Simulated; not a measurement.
# Al3Ni2: a trial structure relaxed, part 2 of 4

Aim: relax Al3Ni2 from this start, tetradymite type (R-3m, No. 166), and see where it ends.

DFT PBE, scalar-relativistic, plane waves, PAW. Earlier steps stand in the parts before.

**3. Rough relaxation on the coarse mesh**

File input.yaml:

```yaml
crystal:
  lattice:
    - [1.6177116297, 0.9339862449, 7.498913997]
    - [-1.6177116297, 0.9339862449, 7.498913997]
    - [0.0, -1.8679724897, 7.498913997]
  atoms:
    - { symbol: Al, position: [0.0, 0.0, 0.0] }
    - { symbol: Al, position: [0.2095, 0.2095, 0.2095] }
    - { symbol: Al, position: [0.7905, 0.7905, 0.7905] }
    - { symbol: Ni, position: [0.4, 0.4, 0.4] }
    - { symbol: Ni, position: [0.6, 0.6, 0.6] }
basis:
  ecutwfc: 420
kpoints:
  mp_grid: { grid: [6, 6, 6] }
hamiltonian:
  xc: pbe
scf:
  occupations: { method: gaussian, width: 0.1 }
  lower_state_search: "off"
output:
  forces: true
  stress: true
  eigenvalues: true
relax:
  adjacent_minimum: "off"
  f_tol: 0.04
  max_steps: 70
  cell: { stress_tol: 0.4 }
```

Started as:

```sh
$ dft run input.yaml --threads 1 --pin off --max-ram 2560MiB --backend cpu --events-out ev --progress --plain --runs-dir out
```

Log:

```text
Warning: RAYON_NUM_THREADS=1 ignored (pool sized by the plan → 1); use --threads N
basis.fft_grid_basis auto: the FFT boxes are laid along the combinations [[1, 0, -1], [0, 1, -1], [0, 0, 1]] of the cell's own vectors, 3.235, 3.235 and 7.728 Å long. The dense box has 24×24×54 points. Along the cell's own vectors, as sized, it would have 54×54×54, 5.06 times as many. Of the 12 symmetry operations that the crystal satisfies within crystal.symmetry.tolerance (time reversal apart; of a slab, those that keep its plane) the dense box along the cell's own vectors carries 12, and the one as laid loses 8 of those. basis.fft_grid_basis: typed keeps the cell's own vectors: state it where this run's energies or levels are differenced outside the engine with another run's, or held beside a run that keeps those vectors.
Engine: dft, x86_64-unknown-linux-gnu
Pseudopotentials: kind: paw
Pseudopotential: Al, paw, valence charge 3, recommended cutoff 420 eV (normal), Al.paw
Pseudopotential: Ni, paw, valence charge 18, recommended cutoff 420 eV (normal), Ni.paw
Functional definition: PBE
  parameter kappa = 0.804
  parameter beta = 0.06672455060314922
  exchange = pbe_x(kappa = kappa, mu = beta*pi^2/3)
  correlation = pbe_c(beta = beta)
Crystal: 5 atoms, lattice volume = 67.982 Å³
Basis set: ecut = 420 eV, 1345 PW (Γ), FFT grids on a1−a3, a2−a3, a3, exchange–correlation on 48×48×108 points (8 copies of the dense FFT grid, shifted against one another)
Bands: 28, of which v1, the nominal top of the filled ones, is band 23 counted from 1 (22 counted from 0)
Symmetry: 12 space group operations
Space group: R-3m (ITA 166), of the structure as read, at distance tolerance 4.1e-5 Å
k-points: 32 of 216
Non-local potential: Al, projectors of the file, l = 0: 2, l = 1: 2, l = 2: 1
Non-local potential: Ni, projectors of the file, l = 0: 3, l = 1: 2, l = 2: 3, l = 3: 1
PAW form: soft (Blöchl's): semilocal exchange-correlation on the pseudo side does not see the compensation charge
PAW one-centre angular grid: Al, 110 points (default); XC on 64 Gauss nodes
PAW one-centre angular grid: Ni, 590 points (default); XC on 64 Gauss nodes
Initial density: superposition of atomic densities (neutral atoms: chi_scale 0, normalization atom), corrected by the library's trained network
Initial wavefunctions: pseudopotential atomic-orbital guess
Functional: x = pbe(κ = 0.804, μ = 0.2195149727645171), c = pbe(β = 0.06672455060314922)
SCF iter   1: F=—  HF=-13291.401569 eV  |F-HF|=—  |Δ(HF+E_count)|=         —  Δρ=4.71e-3  dr2=1.03e-2  ethr=1.77e-3  ⟨swp⟩=7.1  Hψ=4278  notcnv=0
preconditioner: auto → Kerker (q_TF=auto, 2.547 Å⁻¹)  [metal: Δε(μ)=0.030 eV  Ē_g=6.061 eV  σ=0.100 eV  W_gap=0.17  n_scr=24 (ndim 8)  ℏωp=24.3 eV  f_vac=0.000  D(μ)=1.98/eV (n_scr^D=10)]
SCF iter   2: F=—  HF=-13291.399689 eV  |F-HF|=—  |Δ(HF+E_count)|=   1.88e-3  Δρ=2.22e-3  dr2=4.11e-3  ethr=2.30e-5  ⟨swp⟩=1.8  Hψ=1192  notcnv=0
SCF iter   3: F=—  HF=-13291.398939 eV  |F-HF|=—  |Δ(HF+E_count)|=   7.51e-4  Δρ=4.93e-4  dr2=4.45e-4  ethr=9.13e-6  ⟨swp⟩=1.2  Hψ=934  notcnv=0
SCF iter   4: F=—  HF=-13291.398844 eV  |F-HF|=—  |Δ(HF+E_count)|=   9.41e-5  Δρ=3.13e-4  dr2=7.55e-5  ethr=9.88e-7  ⟨swp⟩=2.4  Hψ=1348  notcnv=0
SCF iter   5: F=—  HF=-13291.398923 eV  |F-HF|=—  |Δ(HF+E_count)|=   7.83e-5  Δρ=1.09e-4  dr2=5.34e-6  ethr=1.68e-7  ⟨swp⟩=2.2  Hψ=1219  notcnv=0
SCF iter   6: F=—  HF=-13291.398922 eV  |F-HF|=—  |Δ(HF+E_count)|=   3.27e-7  Δρ=3.52e-5  dr2=7.57e-7  ethr=1.19e-8  ⟨swp⟩=1.5  Hψ=1107  notcnv=0
SCF iter   7: F=-13291.398922 eV  HF=-13291.398922 eV  |F-HF|=9.67e-9  |Δ(HF+E_count)|=   7.91e-8  Δρ=7.69e-6  dr2=2.84e-8  ethr=2.22e-10  ⟨swp⟩=5.7  Hψ=3964  notcnv=0
SCF 1 converged in 7 iterations: F = -13291.398922 eV  dr2 = 2.84e-8
relax step   1: F+E_penalty+E_count = -13291.39892238 eV  Δ(F+E_penalty+E_count) = +0.000e0 eV  max|allowed force component| = 1.176e0 eV/Å  Δτ_max = 0.0000 Å  P = +15.671 GPa  Ω = 67.982 Å³  (7 SCF iters, dr2 threshold 1.00e-7 eV, accepted)
Crystal: 5 atoms, lattice volume = 72.162 Å³
Basis set: ecut = 420 eV, 1461 PW (Γ), FFT grids on a1−a3, a2−a3, a3, exchange–correlation on 48×48×108 points (8 copies of the dense FFT grid, shifted against one another)
Initial density: handed on by an earlier stage of this run
Initial wavefunctions: those handed on with the density
iter 1 solved again at ethr=2.23e-4 eV; its pass at ethr=3.10e-3 eV (dr2=1.00e-1 eV) is discarded
SCF iter   1: F=—  HF=-13291.890455 eV  |F-HF|=—  |Δ(HF+E_count)|=         —  Δρ=7.72e-3  dr2=9.95e-2  ethr=2.23e-4  ⟨swp⟩=1.8  Hψ=5644  notcnv=0
preconditioner: auto → Kerker (q_TF=auto, 2.522 Å⁻¹)  [metal: Δε(μ)=0.006 eV  Ē_g=5.858 eV  σ=0.100 eV  W_gap=0.03  n_scr=24 (ndim 8)  ℏωp=23.5 eV  f_vac=0.000  D(μ)=2.88/eV (n_scr^D=30)]
SCF iter   2: F=—  HF=-13291.879061 eV  |F-HF|=—  |Δ(HF+E_count)|=   1.14e-2  Δρ=4.00e-3  dr2=3.81e-2  ethr=2.21e-4  ⟨swp⟩=1.2  Hψ=905  notcnv=0
SCF iter   3: F=—  HF=-13291.873515 eV  |F-HF|=—  |Δ(HF+E_count)|=   5.55e-3  Δρ=1.09e-3  dr2=1.09e-3  ethr=8.47e-5  ⟨swp⟩=2.7  Hψ=1390  notcnv=0
SCF iter   4: F=—  HF=-13291.873312 eV  |F-HF|=—  |Δ(HF+E_count)|=   2.03e-4  Δρ=7.69e-4  dr2=4.45e-4  ethr=2.42e-6  ⟨swp⟩=2.1  Hψ=1452  notcnv=0
SCF iter   5: F=—  HF=-13291.873276 eV  |F-HF|=—  |Δ(HF+E_count)|=   3.65e-5  Δρ=8.25e-5  dr2=1.65e-5  ethr=9.88e-7  ⟨swp⟩=2.2  Hψ=1543  notcnv=0
SCF iter   6: F=—  HF=-13291.873275 eV  |F-HF|=—  |Δ(HF+E_count)|=   5.97e-7  Δρ=4.21e-5  dr2=1.05e-6  ethr=3.66e-8  ⟨swp⟩=2.1  Hψ=1490  notcnv=0
SCF iter   7: F=-13291.873275 eV  HF=-13291.873275 eV  |F-HF|=6.01e-8  |Δ(HF+E_count)|=   1.41e-7  Δρ=1.33e-5  dr2=8.31e-8  ethr=1.11e-9  ⟨swp⟩=6.3  Hψ=4275  notcnv=0
SCF 2 converged in 7 iterations: F = -13291.873275 eV  dr2 = 8.31e-8
relax step   2: F+E_penalty+E_count = -13291.87327502 eV  Δ(F+E_penalty+E_count) = -4.744e-1 eV  max|allowed force component| = 8.752e-1 eV/Å  Δτ_max = 0.0537 Å  P = +6.842 GPa  Ω = 72.162 Å³  energy of the carried Pulay correction = -1.501e-3 eV  (7 SCF iters, dr2 threshold 5.00e-7 eV, accepted)
Crystal: 5 atoms, lattice volume = 74.371 Å³
Basis set: ecut = 420 eV, 1485 PW (Γ), FFT grids on a1−a3, a2−a3, a3, exchange–correlation on 48×48×108 points (8 copies of the dense FFT grid, shifted against one another)
iter 1 solved again at ethr=3.23e-4 eV; its pass at ethr=3.10e-3 eV (dr2=1.45e-1 eV) is discarded
SCF iter   1: F=—  HF=-13292.213740 eV  |F-HF|=—  |Δ(HF+E_count)|=         —  Δρ=1.21e-2  dr2=1.46e-1  ethr=3.23e-4  ⟨swp⟩=1.3  Hψ=5869  notcnv=0
preconditioner: auto → Kerker (q_TF=auto, 2.509 Å⁻¹)  [metal: Δε(μ)=0.064 eV  Ē_g=5.755 eV  σ=0.100 eV  W_gap=0.34  n_scr=24 (ndim 8)  ℏωp=23.2 eV  f_vac=0.000  D(μ)=3.23/eV (n_scr^D=30)]
SCF iter   2: F=—  HF=-13292.194919 eV  |F-HF|=—  |Δ(HF+E_count)|=   1.88e-2  Δρ=5.36e-3  dr2=4.37e-2  ethr=3.23e-4  ⟨swp⟩=1.9  Hψ=999  notcnv=0
SCF iter   3: F=—  HF=-13292.185706 eV  |F-HF|=—  |Δ(HF+E_count)|=   9.21e-3  Δρ=2.52e-3  dr2=5.52e-3  ethr=9.71e-5  ⟨swp⟩=2.3  Hψ=1423  notcnv=0
SCF iter   4: F=—  HF=-13292.184932 eV  |F-HF|=—  |Δ(HF+E_count)|=   7.74e-4  Δρ=5.10e-4  dr2=3.17e-4  ethr=1.23e-5  ⟨swp⟩=2.3  Hψ=1453  notcnv=0
SCF iter   5: F=—  HF=-13292.184762 eV  |F-HF|=—  |Δ(HF+E_count)|=   1.70e-4  Δρ=1.54e-4  dr2=1.50e-5  ethr=7.06e-7  ⟨swp⟩=1.9  Hψ=1214  notcnv=0
SCF iter   6: F=—  HF=-13292.184761 eV  |F-HF|=—  |Δ(HF+E_count)|=   5.52e-7  Δρ=4.25e-5  dr2=1.44e-6  ethr=3.33e-8  ⟨swp⟩=2.0  Hψ=1403  notcnv=0
SCF iter   7: F=-13292.184761 eV  HF=-13292.184761 eV  |F-HF|=1.30e-7  |Δ(HF+E_count)|=   1.04e-7  Δρ=1.57e-5  dr2=1.55e-7  ethr=1.11e-9  ⟨swp⟩=6.4  Hψ=4303  notcnv=0
SCF 3 converged in 7 iterations: F = -13292.184761 eV  dr2 = 1.55e-7
relax step   3: F+E_penalty+E_count = -13292.18476098 eV  Δ(F+E_penalty+E_count) = -3.115e-1 eV  max|allowed force component| = 4.120e-1 eV/Å  Δτ_max = 0.0490 Å  P = +1.342 GPa  Ω = 74.371 Å³  energy of the carried Pulay correction = -2.259e-3 eV  (7 SCF iters, dr2 threshold 5.00e-7 eV, accepted)
[... from here on, the SCF cycles and remarks between the steps are left out ...]
relax step   4: F+E_penalty+E_count = -13292.44907461 eV  Δ(F+E_penalty+E_count) = -2.643e-1 eV  max|allowed force component| = 1.514e-1 eV/Å  Δτ_max = 0.0309 Å  P = -1.723 GPa  Ω = 74.468 Å³  energy of the carried Pulay correction = -2.292e-3 eV  (7 SCF iters, dr2 threshold 5.00e-7 eV, accepted)
relax step   5: F+E_penalty+E_count = -13292.77674278 eV  Δ(F+E_penalty+E_count) = -3.277e-1 eV  max|allowed force component| = 5.184e-1 eV/Å  Δτ_max = 0.0361 Å  P = -3.102 GPa  Ω = 72.674 Å³  energy of the carried Pulay correction = -1.679e-3 eV  (8 SCF iters, dr2 threshold 5.00e-7 eV, accepted)
relax step   6: F+E_penalty+E_count = -13293.14166454 eV  Δ(F+E_penalty+E_count) = -3.649e-1 eV  max|allowed force component| = 6.330e-1 eV/Å  Δτ_max = 0.0382 Å  P = -4.182 GPa  Ω = 70.155 Å³  energy of the carried Pulay correction = -7.917e-4 eV  (7 SCF iters, dr2 threshold 5.00e-7 eV, accepted)
relax step   7: F+E_penalty+E_count = -13293.37838617 eV  Δ(F+E_penalty+E_count) = -2.367e-1 eV  max|allowed force component| = 6.678e-2 eV/Å  Δτ_max = 0.0612 Å  P = -1.453 GPa  Ω = 65.520 Å³  energy of the carried Pulay correction = +9.281e-4 eV  (7 SCF iters, dr2 threshold 5.00e-7 eV, accepted)
relax step   8: F+E_penalty+E_count = -13293.37687258 eV  Δ(F+E_penalty+E_count) = +1.514e-3 eV  max|allowed force component| = 3.077e-2 eV/Å  Δτ_max = 0.0042 Å  P = +2.399 GPa  Ω = 64.527 Å³  energy of the carried Pulay correction = +1.312e-3 eV  (6 SCF iters, dr2 threshold 5.00e-7 eV, rejected (line search))
relax step   9: F+E_penalty+E_count = -13293.38462931 eV  Δ(F+E_penalty+E_count) = -6.243e-3 eV  max|allowed force component| = 4.505e-2 eV/Å  Δτ_max = 0.0068 Å  P = -0.174 GPa  Ω = 65.363 Å³  energy of the carried Pulay correction = +9.885e-4 eV  (7 SCF iters, accepted)
relax step  10: F+E_penalty+E_count = -13293.38484523 eV  Δ(F+E_penalty+E_count) = -2.159e-4 eV  max|allowed force component| = 3.269e-3 eV/Å  Δτ_max = 0.0024 Å  P = +0.006 GPa  Ω = 65.273 Å³  energy of the carried Pulay correction = +1.023e-3 eV  (6 SCF iters, dr2 threshold 1.27e-7 eV, accepted)
relax step  11: F+E_penalty+E_count = -13293.63588758 eV  Δ(F+E_penalty+E_count) = -2.510e-1 eV  max|allowed force component| = 6.961e-3 eV/Å  Δτ_max = 0.0000 Å  P = +4.161 GPa  Ω = 65.273 Å³  stress off target by 1.16e1 GPa  SCF on the basis re-selected at this cell (its energy is not comparable with the rows above)  (8 SCF iters)
relax step  12: F+E_penalty+E_count = -13293.71452876 eV  Δ(F+E_penalty+E_count) = -7.864e-2 eV  max|allowed force component| = 1.055e-2 eV/Å  Δτ_max = 0.0031 Å  P = +1.688 GPa  Ω = 65.995 Å³  energy of the carried Pulay correction = -2.660e-4 eV  (6 SCF iters, dr2 threshold 5.00e-7 eV, accepted)
relax step  13: F+E_penalty+E_count = -13293.72673917 eV  Δ(F+E_penalty+E_count) = -1.221e-2 eV  max|allowed force component| = 6.465e-3 eV/Å  Δτ_max = 0.0021 Å  P = -0.579 GPa  Ω = 66.933 Å³  energy of the carried Pulay correction = -6.309e-4 eV  (6 SCF iters, dr2 threshold 5.00e-7 eV, accepted)
relax step  14: F+E_penalty+E_count = -13293.72751965 eV  Δ(F+E_penalty+E_count) = -7.805e-4 eV  max|allowed force component| = 2.828e-3 eV/Å  Δτ_max = 0.0002 Å  P = -0.020 GPa  Ω = 66.662 Å³  energy of the carried Pulay correction = -5.217e-4 eV  (6 SCF iters, dr2 threshold 5.00e-7 eV, accepted)
iter 1 solved again at ethr=5.26e-7 eV; its pass at ethr=3.10e-3 eV (dr2=2.37e-4 eV) is discarded
SCF iter   1: F=—  HF=-13293.727894 eV  |F-HF|=—  |Δ(HF+E_count)|=         —  Δρ=5.74e-4  dr2=4.80e-6  ethr=5.26e-7  ⟨swp⟩=2.2  Hψ=6025  notcnv=0
preconditioner: auto → none  [metal: Δε(μ)=0.091 eV  Ē_g=6.474 eV  σ=0.100 eV  W_gap=0.41  n_scr=8 (ndim 8)  ℏωp=24.5 eV  f_vac=0.000  D(μ)=1.46/eV (n_scr^D=6)]
SCF iter   2: F=—  HF=-13293.728276 eV  |F-HF|=—  |Δ(HF+E_count)|=   3.83e-4  Δρ=2.87e-4  dr2=1.23e-6  ethr=1.07e-8  ⟨swp⟩=1.2  Hψ=909  notcnv=0
SCF iter   3: F=—  HF=-13293.728384 eV  |F-HF|=—  |Δ(HF+E_count)|=   1.08e-4  Δρ=1.29e-5  dr2=1.12e-7  ethr=2.73e-9  ⟨swp⟩=1.1  Hψ=940  notcnv=0
iter 4 did not close the SCF: its close was put off for the readings that it lacked (scf_convergence_deferred on its scf_iter line)
SCF iter   4: F=-13293.728384 eV  HF=-13293.728384 eV  |F-HF|=1.24e-10  |Δ(HF+E_count)|=   2.36e-8  Δρ=1.40e-6  dr2=1.43e-9  ethr=2.49e-10  ⟨swp⟩=2.0  Hψ=1249  notcnv=0
iter 5 did not close the SCF: its close was put off for the readings that it lacked (scf_convergence_deferred on its scf_iter line)
SCF iter   5: F=-13293.728384 eV  HF=-13293.728384 eV  |F-HF|=3.22e-10  |Δ(HF+E_count)|=  6.57e-10  Δρ=6.97e-7  dr2=5.90e-10  ethr=3.18e-12  ⟨swp⟩=2.1  Hψ=1498  notcnv=0
SCF iter   6: F=-13293.728384 eV  HF=-13293.728384 eV  |F-HF|=5.46e-12  |Δ(HF+E_count)|=  8.73e-11  Δρ=3.19e-7  dr2=4.17e-11  ethr=1.31e-12  ⟨swp⟩=2.2  Hψ=2735  notcnv=0
SCF 15 converged in 6 iterations: F = -13293.728384 eV  dr2 = 4.17e-11
relax step  15: F+E_penalty+E_count = -13293.72838441 eV  Δ(F+E_penalty+E_count) = -8.648e-4 eV  max|allowed force component| = 2.895e-3 eV/Å  Δτ_max = 0.0000 Å  P = -0.002 GPa  Ω = 66.662 Å³  stress off target by 1.59e-2 GPa  SCF on the basis re-selected at this cell (its energy is not comparable with the rows above)  (6 SCF iters)
basis re-selected at this cell: Δ(F+E_penalty+E_count) = -8.648e-4 eV, ΔP = +0.018 GPa vs the last step (what re-selecting the basis moved, of the pressure what is left beyond the Pulay correction that the steps carried, after the strain that the cell walked since its last selection, with what the two solves' SCF thresholds leave and, on support functions, any second-order correction that the steps lacked; it is no measure of the basis error at this ecutwfc). This SCF's stress stands 1.59e-2 GPa from its target on what of the cell is left free (relax.cell.stress_tol is 4.00e-1 GPa) and its largest allowed force component is 2.89e-3 eV/Å (relax.f_tol is 4.00e-2 eV/Å): within both
SCF converged after 6 iterations
Free energy (F): -13293.728384 eV
Harris-Foulkes:  -13293.728384 eV  (|F-HF|=5.46e-12)
Internal energy: -13293.721089 eV  (E = F + TS)
E sigma→0 (E₀):  -13293.724737 eV
Entropy (-TS):   -0.007295 eV (-1.459 meV/atom)
Fermi energy:    11.685958 eV
--- Per-component energies (eV) ---
  E_band       = -734.996121
  E_kinetic    = 640.793557
  E_local      = -11572.882394  (includes V_loc(G=0)·N_el)
  E_nonlocal   = 1306.902873
  E_hartree    = 5135.819367
  E_xc         = -290.589828
  E_vxc        = -307.858957  (∫ρ·V_xc dr)
  E_paw        = -4668.101416  (= ΣΔE_a)
  E_vpaw       = -1073.590414  (= ΣTr[D̂ρ^β])
  E_aug_tail   = 0.000989  (compensation charges beyond the density's cutoff)
  E_ewald      = -3845.664237
  E_smearing   = -0.007295  (= −TS)
  E_closure    = -0.000000  (closes the sum)
  Σ components = -13293.728384   (vs F -13293.728384, Δ=0.00e0)
--- Forces (eV/Å), atoms counted from 1 ---
  atom   1  Al    -0.00000000    -0.00000000    -0.00000000
  atom   2  Al     0.00000000     0.00000000     0.00289451
  atom   3  Al    -0.00000000    -0.00000000    -0.00289451
  atom   4  Ni    -0.00000000    -0.00000000    -0.00022163
  atom   5  Ni     0.00000000     0.00000000     0.00022163
  max |Σ_I F_I| component: 2.02e-18 eV/Å
--- Stress (GPa, compression-positive) ---
       -0.010624      -0.000000       0.000000
       -0.000000      -0.010624       0.000000
        0.000000       0.000000       0.015895
  P = ⅓ Tr σ = -0.0018 GPa (-0.018 kbar)
--- Band table (eV; the first three rows and the last of 32) ---
  k-point 0: bands = ["-91.4166", "-91.4166", "-51.9815", "-51.9813", "-51.7168", "-51.7168", "-51.7168", "-51.7168", "0.8137", "2.0080", "2.8201", "6.7221", "6.7354", "9.1704", "9.5342", "9.9585", "9.9585", "9.9626", "9.9626", "10.3476", "10.3476", "10.3797", "10.3797", "14.2745", "16.2835", "22.3861", "24.1448", "24.1448"]
  k-point 1: bands = ["-91.4154", "-91.4154", "-51.9800", "-51.9799", "-51.7292", "-51.7292", "-51.7200", "-51.7200", "1.5303", "2.6583", "3.5544", "7.0557", "7.5188", "9.2535", "9.4209", "9.7477", "9.7854", "10.1759", "10.1866", "10.3052", "10.3410", "10.4073", "10.4680", "14.9549", "16.7183", "18.4260", "19.4446", "20.8256"]
  k-point 2: bands = ["-91.4130", "-91.4130", "-51.9770", "-51.9769", "-51.7538", "-51.7537", "-51.7263", "-51.7263", "3.6221", "4.5506", "5.5898", "8.0221", "8.6087", "8.9605", "9.3864", "9.4120", "9.7091", "10.0910", "10.1445", "10.7651", "10.8041", "10.8080", "11.0199", "12.8542", "14.4254", "15.5200", "16.6935", "18.1531"]
  k-point 31: bands = ["-91.4166", "-91.4166", "-51.9815", "-51.9813", "-51.7168", "-51.7168", "-51.7168", "-51.7168", "1.0078", "1.4280", "3.7645", "4.9888", "8.1831", "9.1500", "9.7053", "9.9585", "9.9585", "9.9626", "9.9626", "10.3472", "10.3472", "10.3801", "10.3801", "12.8436", "18.8211", "19.9563", "24.0085", "24.0085"]
--- Relaxed structure (13 steps of the walk, 12 accepted, 2 SCFs on fresh bases) ---
  F+E_penalty+E_count = -13293.72838441 eV   max|allowed force component| = 2.895e-3 eV/Å   (the final SCF, on the basis selected at the relaxed cell)
  cell:  # Å, volume = 66.6617 Å³
    - [1.3871558465955478, 0.800874801462129, 10.00081268468535]
    - [-1.3871558465955478, 0.800874801462129, 10.00081268468535]
    - [-4.2932580249965114e-33, -1.6017496028575777, 10.000812684690692]
  atoms:
    - { symbol: Al, position: [3.9687546285217896e-19, 3.9687546285217886e-19, 3.968754628620417e-19] }
    - { symbol: Al, position: [0.20510800596730475, 0.20510800596730475, 0.20510800596730475] }
    - { symbol: Al, position: [0.7948919940326955, 0.7948919940326955, 0.7948919940326954] }
    - { symbol: Ni, position: [0.3976558758755974, 0.3976558758755974, 0.3976558758755974] }
    - { symbol: Ni, position: [0.6023441241244026, 0.6023441241244026, 0.6023441241244026] }
```

Wall time 2.9 min (1 thread of an x86-64 CPU, shared host); peak memory 0.39 GiB.

Relaxation path:

```
step  energy from step 1 (eV/cell)  largest force component (eV/Å)  pressure (GPa)  volume (Å³)
   1                        0.0000                          1.1760           15.67        67.98
   2                       -0.4744                          0.8752            6.84        72.16
   3                       -0.7858                          0.4120            1.34        74.37
   4                       -1.0502                          0.1514           -1.72        74.47
   5                       -1.3778                          0.5184           -3.10        72.67
   6                       -1.7427                          0.6330           -4.18        70.15
   7                       -1.9795                          0.0668           -1.45        65.52
   8                       -1.9780                          0.0308            2.40        64.53
   9                       -1.9857                          0.0451           -0.17        65.36
  10                       -1.9859                          0.0033            0.01        65.27
  11                       -2.2370                          0.0070            4.16        65.27
  12                       -2.3156                          0.0105            1.69        65.99
  13                       -2.3278                          0.0065           -0.58        66.93
  14                       -2.3286                          0.0028           -0.02        66.66
  15                       -2.3295                          0.0029            0.00        66.66
```

Step 1 is the start. Steps 11, 15 each repeat the geometry before them on a plane-wave basis chosen anew, so the energy can jump there without any move. Step 8 was tried and not accepted.

Lengths and angles in the start's conventional setting:

|  | before | after | change |
| --- | --- | --- | --- |
| a (Å) | 3.235 | 2.774 | -14.3 % |
| b (Å) | 3.235 | 2.774 | -14.3 % |
| c (Å) | 22.497 | 30.002 | +33.4 % |
| volume (Å³/atom) | 13.60 | 13.33 | -1.9 % |
| shortest distance (Å) | 2.268 | 2.498 | +10.2 % |
| space group (0.01 Å) | R-3m | R-3m | same |

Forces and stress were held to the start's 12 operations: a distortion of lower symmetry was not tested.

(Continued in part 3 of 4.)
